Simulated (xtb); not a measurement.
# doublet C4H7B−: GFN2-xTB (ALPB cs2)

Wanted: a structure relaxation of doublet C4H7B−. 

The results are computed with xtb 6.7.1.

1 further run of the same task is left out (set aside as unsound or not needed).

## (1) Starting point

C4H7B−: 12 atoms, total charge -1, spin state doublet. As SMILES of the parent species, `BC1CC1=C`. The shape is that of a GFN2-xTB optimisation. That shape belongs to the parent species and isn't relaxed for this state. The run starts from this shape.

Bond lengths: B1–C2 1.535 Å, C2–C3 1.544 Å, C2–C4 1.490 Å, C3–C4 1.446 Å, C4–C5 1.306 Å, B1–H6 1.171 Å, B1–H7 1.171 Å, C2–H8 1.087 Å, C3–H9 1.081 Å, C3–H10 1.081 Å, C5–H11 1.079 Å, C5–H12 1.078 Å. Some angles: B1–C2–C3 120.7°, B1–C2–C4 118.1°, C3–C2–C4 56.9°, C2–C3–C4 59.7°, C2–C4–C3 63.4°, C2–C4–C5 145.9°, C3–C4–C5 150.7°, B1–C2–H8 118.8°, C3–C2–H8 114.0°, C4–C2–H8 113.4°.

## (2) A geometry optimisation at GFN2-xTB (ALPB cs2)

detailed.inp reads:

```
$opt
   exact rf
$end
```

struc.xyz reads:

```xyz
12
C4H7B
B     -1.10700000     0.91540000     1.17853000
C      0.24850000     0.34024000     0.74593000
C      0.89258000     0.76046000    -0.59272000
C      0.28469000    -0.54365000    -0.45281000
C     -0.03655000    -1.70938000    -0.94642000
H     -1.40931000     0.93187000     2.30980000
H     -1.84644000     1.32526000     0.36836000
H      0.96519000     0.05699000     1.51211000
H      0.38256000     1.51436000    -1.17552000
H      1.97064000     0.83802000    -0.62346000
H      0.21887000    -1.98109000    -1.95904000
H     -0.56373000    -2.44849000    -0.36476000
```

Command:

```sh
$ xtb struc.xyz --alpb cs2 --opt lax --input detailed.inp -c -1 -u 1 --molden > run.log 2> xtb.err
```

Output:

```text
* xtb version 6.7.1
[...]
      * Solvation model:               ALPB
        Solvent                        cs2
[...]
        Solvent mass                       7.6140E+01 g/mol
[...]
          :  # basis functions                  27          :
[...]
          :  # electrons                        27          :
[...]
          :  Hamiltonian                  GFN2-xTB          :
[...]
          :  net charge                         -1          :
          :  unpaired electrons                  1          :
[...]
   *** convergence criteria satisfied after 17 iterations ***
[...]
   *** GEOMETRY OPTIMIZATION CONVERGED AFTER 10 ITERATIONS ***
[...]
   *** convergence criteria satisfied after 3 iterations ***
[...]
         ::                     SUMMARY                     ::
         :::::::::::::::::::::::::::::::::::::::::::::::::::::
         :: total energy             -13.467531833920 Eh    ::
         :: total w/o Gsasa/hb       -13.460638603088 Eh    ::
         :: gradient norm              0.001343063911 Eh/a0 ::
         :: HOMO-LUMO gap              1.101858087292 eV    ::
         ::.................................................::
         :: SCC energy               -13.676896909023 Eh    ::
         :: -> isotropic ES            0.139603909631 Eh    ::
         :: -> anisotropic ES          0.018516579573 Eh    ::
         :: -> anisotropic XC          0.007140482227 Eh    ::
         :: -> dispersion             -0.008231054016 Eh    ::
         :: -> Gsolv                  -0.059542426159 Eh    ::
         ::    -> Gelec               -0.052649195328 Eh    ::
         ::    -> Gsasa               -0.011873698853 Eh    ::
         ::    -> Ghb                  0.000000000000 Eh    ::
         ::    -> Gshift               0.004980468022 Eh    ::
[...]
        14        1.0000           -0.1205149              -3.2794 (HOMO)
        15                         -0.0800223              -2.1775 (LUMO)
[...]
     #   Z          covCN         q      C6AA      α(0)
     1   5 B        2.758     0.135    19.285     7.348
     2   6 C        3.777    -0.101    22.446     6.750
     3   6 C        3.802    -0.063    21.716     6.635
     4   6 C        2.936    -0.082    30.047     8.990
     5   6 C        2.831    -0.168    32.367     9.323
     6   1 H        0.927    -0.240    14.391     5.932
     7   1 H        0.928    -0.234    13.788     5.806
     8   1 H        0.924    -0.050     4.089     3.162
     9   1 H        0.924    -0.042     3.894     3.086
    10   1 H        0.924    -0.038     3.821     3.057
    11   1 H        0.925    -0.060     4.349     3.261
    12   1 H        0.925    -0.057     4.259     3.227
[...]
     #   Z sym  total        # sym  WBO       # sym  WBO       # sym  WBO
 ---------------------------------------------------------------------------
     1   5 B    3.375 --     2 C    1.078     7 H    0.932     6 H    0.928
                             4 C    0.223     5 C    0.169
     2   6 C    3.890 --     1 B    1.078     8 H    0.965     3 C    0.914
                             4 C    0.884
     3   6 C    3.927 --     4 C    1.006    10 H    0.971     9 H    0.967
                             2 C    0.914
     4   6 C    3.808 --     5 C    1.676     3 C    1.006     2 C    0.884
                             1 B    0.223
     5   6 C    3.858 --     4 C    1.676    12 H    0.973    11 H    0.966
                             1 B    0.169
     6   1 H    0.942 --     1 B    0.928
     7   1 H    0.945 --     1 B    0.932
     8   1 H    0.997 --     2 C    0.965
[...]
molecular dipole:
                 x           y           z       tot (Debye)
 q only:        0.809       0.082      -0.348
   full:        0.855       0.078      -0.522       2.554
molecular quadrupole (traceless):
[...]
          | TOTAL ENERGY              -13.467531833920 Eh   |
          | GRADIENT NORM               0.001343063911 Eh/α |
          | HOMO-LUMO GAP               1.101858087292 eV   |
           -------------------------------------------------
[...]
```

Standard error:

```text
normal termination of xtb
```

It also wrote xtbopt.xyz:

```text
12
 energy: -13.467531833920 gnorm: 0.001343063911 xtb: 6.7.1
B           -1.09354737960576        0.89032561801322        1.15342716612204
C            0.32994660492854        0.42630848082916        0.78444160406833
C            0.94997045794993        0.70343109629622       -0.59256795243755
C            0.47333629181378       -0.64266550953112       -0.27285606080290
C           -0.10107703282457       -1.67705589899954       -0.92828870722786
H           -1.48652060985436        0.79493755338586        2.28298765643012
H           -1.89301285270837        1.16298727400769        0.30443922878124
H            1.07388359683182        0.35663817191724        1.58876674222678
H            0.41928231415527        1.33548694833201       -1.31102754101849
H            2.02436387295242        0.88931503270138       -0.60300196367798
H           -0.16144267768454       -1.72728451405473       -2.01294807078838
H           -0.53518258595394       -2.51243425289739       -0.39337210167542
```

Wall time 0.075 s (1 thread of Intel Xeon 6975P-C (Granite Rapids), shared host).

Step by step:

```csv
step,energy from the first frame kept (eV)
0,0.0000
1,-0.2024
2,-0.2321
3,-0.2318
4,-0.2774
5,-0.2903
6,-0.3000
7,-0.3018
8,-0.3039
9,-0.3042
```

After the run. Bond lengths: B1–C2 1.542 Å, C2–C3 1.535 Å, C2–C4 1.510 Å, C3–C4 1.463 Å, C4–C5 1.353 Å, B1–H6 1.200 Å, B1–H7 1.198 Å, C2–H8 1.098 Å, C3–H9 1.094 Å, C3–H10 1.090 Å, C5–H11 1.087 Å, C5–H12 1.083 Å. Some angles: B1–C2–C3 122.2°, B1–C2–C4 117.9°, C3–C2–C4 57.4°, C2–C3–C4 60.4°, C2–C4–C3 62.1°, C2–C4–C5 147.2°, C3–C4–C5 137.4°, B1–C2–H8 118.0°, C3–C2–H8 113.3°, C4–C2–H8 113.8°.

## (3) What came out

At GFN2-xTB (ALPB cs2):

| quantity | value |
| --- | --- |
| total energy at the end | -13.46753 Eh |
| HOMO energy (partly filled) | -3.28 eV |
| LUMO energy | -2.18 eV |
| dispersion energy | -21.61 kJ/mol |
| solvent term in the energy | -156.3 kJ/mol |
| mean polarisability (D4 model) | 66.6 bohr³ |

At the final geometry: Bond lengths: B1–C2 1.542 Å, C2–C3 1.535 Å, C2–C4 1.510 Å, C3–C4 1.463 Å, C4–C5 1.353 Å, B1–H6 1.200 Å, B1–H7 1.198 Å, C2–H8 1.098 Å, C3–H9 1.094 Å, C3–H10 1.090 Å, C5–H11 1.087 Å, C5–H12 1.083 Å. Some angles: B1–C2–C3 122.2°, B1–C2–C4 117.9°, C3–C2–C4 57.4°, C2–C3–C4 60.4°, C2–C4–C3 62.1°, C2–C4–C5 147.2°, C3–C4–C5 137.4°, B1–C2–H8 118.0°, C3–C2–H8 113.3°, C4–C2–H8 113.8°. The optimisation took 10 steps and changed the energy by -0.304 eV.
